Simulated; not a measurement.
# P: a trial structure relaxed

The task: take a trial cell of P to zero force and stress.

Computed with an electronic-structure code (DFT PBE, scalar-relativistic, plane waves, PAW, unless a step's input says otherwise).

**1. The structure to begin with**

It takes space group Cmce (No. 64, orthorhombic). Conventional cell: a = 6.929 Å, b = 10.151 Å, c = 3.336 Å, α = 90.00°, β = 90.00°, γ = 90.00°. P (site symmetry m) has 3 P at 2.05 to 2.06 Å as nearest neighbours. Around P (site symmetry 2) lie 4 P at 2.05 to 2.06 Å.

Coordinates:

```cif
data_structure
_symmetry_space_group_name_H-M 'Cmce'
_symmetry_Int_Tables_number 64
_cell_length_a 6.9287
_cell_length_b 10.1514
_cell_length_c 3.3362
_cell_angle_alpha 90.000
_cell_angle_beta 90.000
_cell_angle_gamma 90.000
_cell_volume 234.65
loop_
_atom_site_label
_atom_site_type_symbol
_atom_site_symmetry_multiplicity
_atom_site_Wyckoff_symbol
_atom_site_fract_x
_atom_site_fract_y
_atom_site_fract_z
_atom_site_occupancy
P1 P 8 f 0.50000 0.91355 0.83723 1
P2 P 8 e 0.25000 0.80925 0.75000 1
```

The cell is invented: 3-, 4-connected net of one element (Cmce, No. 64). Its size is a rough estimate.

**2. The guess as it stands, on a coarse mesh**

input.yaml

```yaml
crystal:
  lattice:
    - [3.46435671, -5.07570953, 0.0]
    - [3.46435671, 5.07570953, 0.0]
    - [0.0, 0.0, 3.3361653]
  atoms:
    - { symbol: P, position: [0.5864487, 0.4135513, 0.83723204] }
    - { symbol: P, position: [0.9135513, 0.0864487, 0.33723204] }
    - { symbol: P, position: [0.44074576, 0.05925424, 0.75] }
    - { symbol: P, position: [0.05925424, 0.44074576, 0.25] }
    - { symbol: P, position: [0.55925424, 0.94074576, 0.25] }
    - { symbol: P, position: [0.94074576, 0.55925424, 0.75] }
    - { symbol: P, position: [0.0864487, 0.9135513, 0.66276796] }
    - { symbol: P, position: [0.4135513, 0.5864487, 0.16276796] }
basis:
  ecutwfc: 420
kpoints:
  mp_grid: { grid: [4, 4, 6] }
hamiltonian:
  xc: pbe
scf:
  occupations: { method: gaussian, width: 0.1 }
  lower_state_search: "off"
output:
  forces: true
  stress: true
  eigenvalues: true
```

The run is started by

```console
$ dft run input.yaml --threads 1 --pin off --max-ram 2560MiB --backend cpu --events-out ev --progress --plain --runs-dir out
```

The program printed:

```text
Warning: RAYON_NUM_THREADS=1 ignored (pool sized by the plan → 1); use --threads N
Engine: dft, aarch64-unknown-linux-gnu
Pseudopotentials: kind: paw
Pseudopotential: P, paw, valence charge 5, recommended cutoff 420 eV (normal), P.paw
Functional definition: PBE
  parameter kappa = 0.804
  parameter beta = 0.06672455060314922
  exchange = pbe_x(kappa = kappa, mu = beta*pi^2/3)
  correlation = pbe_c(beta = beta)
Crystal: 8 atoms, lattice volume = 117.327 Å³
Basis set: ecut = 420 eV, 2297 PW (Γ), exchange–correlation on 90×90×48 points (8 copies of the dense FFT grid, shifted against one another)
Bands: 28, of which v1, the nominal top of the filled ones, is band 20 counted from 1 (19 counted from 0)
Symmetry: 8 space group operations
Space group: Cmce (ITA 64), of the structure as read, at distance tolerance 4.9e-5 Å
k-points: 28 of 96
Non-local potential: P, projectors of the file, l = 0: 2, l = 1: 2, l = 2: 2
PAW form: soft (Blöchl's): semilocal exchange-correlation on the pseudo side does not see the compensation charge
PAW one-centre angular grid: P, 110 points (default); XC on 64 Gauss nodes
Initial density: superposition of atomic densities (neutral atoms: chi_scale 0, normalization atom), corrected by the library's trained network
Initial wavefunctions: pseudopotential atomic-orbital guess
Functional: x = pbe(κ = 0.804, μ = 0.2195149727645171), c = pbe(β = 0.06672455060314922)
SCF iter   1: F=—  HF=-6036.712754 eV  |F-HF|=—  |Δ(HF+E_count)|=         —  Δρ=4.82e-3  dr2=2.35e-2  ethr=1.77e-3  ⟨swp⟩=9.4  Hψ=5241  notcnv=0
preconditioner: auto → Kerker (q_TF=auto, 2.280 Å⁻¹)  [metal: Δε(μ)=0.014 eV  Ē_g=9.859 eV  σ=0.100 eV  W_gap=0.08  n_scr=30 (ndim 8)  ℏωp=21.7 eV  f_vac=0.000  D(μ)=5.51/eV (n_scr^D=56)]
SCF iter   2: F=—  HF=-6036.709148 eV  |F-HF|=—  |Δ(HF+E_count)|=   3.61e-3  Δρ=2.93e-3  dr2=8.69e-3  ethr=5.87e-5  ⟨swp⟩=2.0  Hψ=1284  notcnv=0  defer=1
SCF iter   3: F=—  HF=-6036.709372 eV  |F-HF|=—  |Δ(HF+E_count)|=   2.25e-4  Δρ=4.17e-4  dr2=2.95e-4  ethr=2.17e-5  ⟨swp⟩=2.4  Hψ=1259  notcnv=0  defer=1
SCF iter   4: F=—  HF=-6036.709380 eV  |F-HF|=—  |Δ(HF+E_count)|=   7.96e-6  Δρ=1.67e-4  dr2=4.43e-5  ethr=7.38e-7  ⟨swp⟩=2.8  Hψ=1414  notcnv=0  defer=1
SCF iter   5: F=—  HF=-6036.709381 eV  |F-HF|=—  |Δ(HF+E_count)|=   1.17e-6  Δρ=4.03e-5  dr2=2.91e-6  ethr=1.11e-7  ⟨swp⟩=2.8  Hψ=1323  notcnv=0  defer=1
SCF iter   6: F=—  HF=-6036.709382 eV  |F-HF|=—  |Δ(HF+E_count)|=   8.04e-7  Δρ=1.09e-5  dr2=2.33e-7  ethr=7.27e-9  ⟨swp⟩=2.8  Hψ=1301  notcnv=0  defer=1
SCF iter   7: F=-6036.709382 eV  HF=-6036.709382 eV  |F-HF|=4.99e-9  |Δ(HF+E_count)|=   4.74e-8  Δρ=2.64e-6  dr2=1.61e-8  ethr=2.50e-10  ⟨swp⟩=11.6  Hψ=4322  notcnv=0
SCF 1 converged in 7 iterations: F = -6036.709382 eV  dr2 = 1.61e-8
SCF converged after 7 iterations
Free energy (F): -6036.709382 eV
Harris-Foulkes:  -6036.709382 eV  (|F-HF|=4.99e-9)
Internal energy: -6036.681641 eV  (E = F + TS)
E sigma→0 (E₀):  -6036.695511 eV
Entropy (-TS):   -0.027742 eV (-3.468 meV/atom)
Fermi energy:    11.142206 eV
--- Per-component energies (eV) ---
  E_band       = 133.202022
  E_kinetic    = 615.511011
  E_local      = -406.506332  (includes V_loc(G=0)·N_el)
  E_nonlocal   = 273.079112
  E_hartree    = 110.961756
  E_xc         = -509.596890
  E_vxc        = -509.583797  (∫ρ·V_xc dr)
  E_paw        = -4556.010521  (= ΣΔE_a)
  E_vpaw       = -61.222012  (= ΣTr[D̂ρ^β])
  E_aug_tail   = 0.000028  (compensation charges beyond the density's cutoff)
  E_ewald      = -1564.119805
  E_smearing   = -0.027742  (= −TS)
  E_closure    = 0.000000  (closes the sum)
  Σ components = -6036.709382   (vs F -6036.709382, Δ=0.00e0)
--- Forces (eV/Å), atoms counted from 1 ---
  atom   1  P      0.00000000     0.87344397    -0.67308297
  atom   2  P      0.00000000    -0.87344397    -0.67308297
  atom   3  P      0.00000000     0.97476215    -0.00000000
  atom   4  P     -0.00000000    -0.97476215     0.00000000
  atom   5  P      0.00000000    -0.97476215     0.00000000
  atom   6  P      0.00000000     0.97476215    -0.00000000
  atom   7  P      0.00000000     0.87344397     0.67308297
  atom   8  P      0.00000000    -0.87344397     0.67308297
  max |Σ_I F_I| component: 2.22e-16 eV/Å
--- Stress (GPa, compression-positive) ---
       37.539734       0.000000       0.000000
        0.000000      36.674819       0.000000
        0.000000       0.000000      29.260246
  P = ⅓ Tr σ = 34.4916 GPa (344.916 kbar)
--- Band table (eV; the first three rows and the last of 28) ---
  k-point 0: bands = ["-6.9825", "-4.9388", "-3.0855", "-2.4866", "-1.6801", "-1.4201", "-0.6268", "3.6784", "4.8622", "5.1243", "5.3695", "5.7294", "6.5822", "6.9299", "8.5103", "8.9800", "9.3619", "10.1553", "10.2561", "10.4051", "10.9146", "10.9693", "11.0996", "11.3260", "11.9733", "13.4477", "13.5766", "14.0216"]
  k-point 1: bands = ["-6.6849", "-4.6235", "-3.0098", "-2.3833", "-1.5361", "-1.0990", "-0.5652", "3.3821", "3.8478", "4.0247", "4.7509", "5.4809", "5.8751", "6.6681", "7.5772", "8.1443", "8.8104", "10.3051", "10.3911", "11.0440", "11.0646", "11.3393", "11.5584", "12.4257", "13.0221", "13.3737", "14.1841", "15.2653"]
  k-point 2: bands = ["-5.8280", "-3.7029", "-3.3873", "-1.9021", "-1.2291", "-0.9201", "-0.2251", "1.8997", "2.6524", "3.7485", "3.9224", "4.3708", "5.0851", "5.6159", "5.9019", "6.3001", "9.3405", "10.2863", "11.2850", "11.4568", "11.6562", "11.9499", "12.4205", "13.1269", "13.3846", "14.2260", "14.9706", "15.0291"]
  k-point 27: bands = ["-4.3266", "-4.3266", "-2.3894", "-2.3894", "-1.9886", "-1.9886", "0.7559", "0.7559", "3.7666", "3.7666", "4.3533", "4.3533", "5.4519", "5.4519", "6.5893", "6.5893", "8.5356", "8.5356", "9.4685", "9.4685", "9.7217", "9.7217", "11.3815", "11.3815", "13.0119", "13.0119", "17.0537", "17.0537"]
```

It took 6.2 s on 1 thread of Arm Neoverse V1, shared host; peak memory 0.36 GiB.

Read-out: pressure 34.5 GPa, largest force 1.10 eV/Å, gap on this mesh none (metal). A guess like this is first relaxed loosely on the coarse mesh.

[end of part 1 of 4]
